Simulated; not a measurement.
**La4TaO: a trial structure relaxed**

Where does this trial cell of La4TaO go when cell and atoms are let free?

Method: DFT PBE, scalar-relativistic, plane waves, PAW.

## Step 1: Starting point

The structure is cubic, space group F-43m (No. 216). The conventional cell has a = 8.767 Å, b = 8.767 Å, c = 8.767 Å, α = 90.00°, β = 90.00°, γ = 90.00°. La (site symmetry 3m) is surrounded by 6 La at 3.10 Å and 3 Ta at 3.63 Å and 3 O at 3.63 Å. Ta (site symmetry -43m) has 12 La at 3.63 Å and 4 O at 3.80 Å as nearest neighbours. O (site symmetry -43m) is surrounded by 12 La at 3.63 Å and 4 Ta at 3.80 Å.

Structure file:

```xyz
6
Lattice="0.0000 4.3837 4.3837 4.3837 0.0000 4.3837 4.3837 4.3837 0.0000" Properties=species:S:1:pos:R:3 pbc="T T T"
La    3.2873    5.4800    5.4800
La    3.2873    3.2873    3.2873
La    5.4800    3.2873    5.4800
La    5.4800    5.4800    3.2873
Ta    0.0000    0.0000    0.0000
O     6.5755    6.5755    6.5755
```

A structure generator made this guess: species swapped into a database cell of CaLaAl4 (F-43m, No. 216), with O on the Ca sites, Ta on the La sites and La on the Al sites. The dimensions are guesses.

## Step 2: Probe: one point on a coarse mesh

input.yaml reads:

```yaml
crystal:
  lattice:
    - [0.0, 4.38367405, 4.38367405]
    - [4.38367405, 0.0, 4.38367405]
    - [4.38367405, 4.38367405, 0.0]
  atoms:
    - { symbol: La, position: [0.87513903, 0.37495366, 0.37495366] }
    - { symbol: La, position: [0.37495366, 0.37495366, 0.37495366] }
    - { symbol: La, position: [0.37495366, 0.87513903, 0.37495366] }
    - { symbol: La, position: [0.37495366, 0.37495366, 0.87513903] }
    - { symbol: Ta, position: [0.0, 0.0, 0.0] }
    - { symbol: O, position: [0.75, 0.75, 0.75] }
basis:
  ecutwfc: 420
kpoints:
  mp_grid: { grid: [4, 4, 4] }
hamiltonian:
  xc: pbe
scf:
  occupations: { method: gaussian, width: 0.1 }
  lower_state_search: "off"
output:
  forces: true
  stress: true
  eigenvalues: true
```

Started as:

```bash
> dft run input.yaml --threads 1 --pin off --max-ram 2560MiB --backend cpu --events-out ev --progress --plain --runs-dir out
```

Standard output, cut to the lines that bear on the results:

```text
[...]
SCF converged after 8 iterations
Free energy (F): -35491.949010 eV
[...]
E sigma→0 (E₀):  -35491.928661 eV
Entropy (-TS):   -0.040698 eV (-6.783 meV/atom)
Fermi energy:    11.638085 eV
[...]
--- Forces (eV/Å), atoms counted from 1 ---
  atom   1  La    -0.12644918     0.12644918     0.12644918
  atom   2  La    -0.12644918    -0.12644918    -0.12644918
  atom   3  La     0.12644918    -0.12644918     0.12644918
  atom   4  La     0.12644918     0.12644918    -0.12644918
  atom   5  Ta    -0.00000000     0.00000000    -0.00000000
  atom   6  O     -0.00000000     0.00000000    -0.00000000
[...]
--- Stress (GPa, compression-positive) ---
        0.277126       0.000000      -0.000000
        0.000000       0.277126       0.000000
        0.000000       0.000000       0.277126
  P = ⅓ Tr σ = 0.2771 GPa (2.771 kbar)
--- Band table (eV; the first three rows and the last of 8) ---
[...]
```

Wall time 4.2 s (1 thread of Arm Neoverse V2, shared host); peak memory 0.39 GiB.

The probe gives pressure 0.3 GPa, largest force 0.22 eV/Å, gap on this mesh none (metal). The coarse relaxation is skipped.

## Step 3: Spin check on a coarse mesh

input.yaml: that of step 2 with these lines changed.

```diff
@@ -10,3 +10,3 @@
     - { symbol: La, position: [0.37495366, 0.37495366, 0.87513903] }
-    - { symbol: Ta, position: [0.0, 0.0, 0.0] }
+    - { symbol: Ta, position: [0.0, 0.0, 0.0], spin: 1.0 }
     - { symbol: O, position: [0.75, 0.75, 0.75] }
@@ -25 +25,4 @@
   eigenvalues: true
+  populations: true
+magnetization:
+  spin_polarized: true
```

Started as:

```bash
> dft run input.yaml --threads 1 --pin off --max-ram 2560MiB --backend cpu --events-out ev --progress --plain --runs-dir out
```

Standard output, cut to the lines that bear on the results:

```text
[...]
SCF converged after 22 iterations
Magnetization: -0.0000 μB (31.5000 up, 31.5000 down)
Absolute magnetization: 0.0000 μB (∫|ρ↑−ρ↓|, with the PAW one-centre terms)
Spin contamination: 0.0000 ħ² per cell (⟨S²⟩ above its minimum at these occupations)
Per-site moments (μB) at R_I (Å): [(-4.487061501297946e-6, 1.278162787679262), (-4.487061501250515e-6, 1.278162787679262), (-4.487061501336721e-6, 1.278162787679262), (-4.48706150126399e-6, 1.278162787679262), (2.5100145656287457e-6, 1.4992840782650105), (1.6294840652497889e-6, 1.4993851443183899)]
Free energy (F): -35491.949010 eV
[...]
E sigma→0 (E₀):  -35491.928661 eV
Entropy (-TS):   -0.040697 eV (-6.783 meV/atom)
Fermi energy:    11.638101 eV
[...]
--- Forces (eV/Å), atoms counted from 1 ---
  atom   1  La    -0.12645846     0.12645846     0.12645846
  atom   2  La    -0.12645846    -0.12645846    -0.12645846
  atom   3  La     0.12645846    -0.12645846     0.12645846
  atom   4  La     0.12645846     0.12645846    -0.12645846
  atom   5  Ta    -0.00000000     0.00000000    -0.00000000
  atom   6  O     -0.00000000     0.00000000     0.00000000
[...]
--- Stress (GPa, compression-positive) ---
        0.277220       0.000000      -0.000000
        0.000000       0.277220       0.000000
       -0.000000       0.000000       0.277220
  P = ⅓ Tr σ = 0.2772 GPa (2.772 kbar)
--- Band table (eV; the first three rows and the last of 16) ---
[...]
--- Löwdin populations: 6 sites ---
  site symbol       q [e]    m [muB]
     0     La     10.9106    -0.0000
     1     La     10.9106    -0.0000
     2     La     10.9106    -0.0000
     3     La     10.9106    -0.0000
     4     Ta     12.4853     0.0000
     5      O      6.6833     0.0000
  spilling = 0.003000 (of n_electrons = 63.000000)
```

Run time: 25 s. Hardware: 1 thread of Arm Neoverse V2, shared host; peak memory 0.45 GiB.

Per atom:

| atom | Löwdin electrons |
| --- | --- |
| La1 | 10.91 |
| La2 | 10.91 |
| La3 | 10.91 |
| La4 | 10.91 |
| Ta5 | 12.49 |
| O6 | 6.68 |

The Löwdin counts miss 0.19 of the 63 electrons, which the atomic orbitals do not span, so they are no charges.

The same cell is solved with trial moments on Ta. The largest site moment that stays is 0.00 μB and the cell's total 0.00 μB. The workflow keeps spin only above 0.25 μB on a site, so the next run goes without spin.

[end of part 1 of 2]
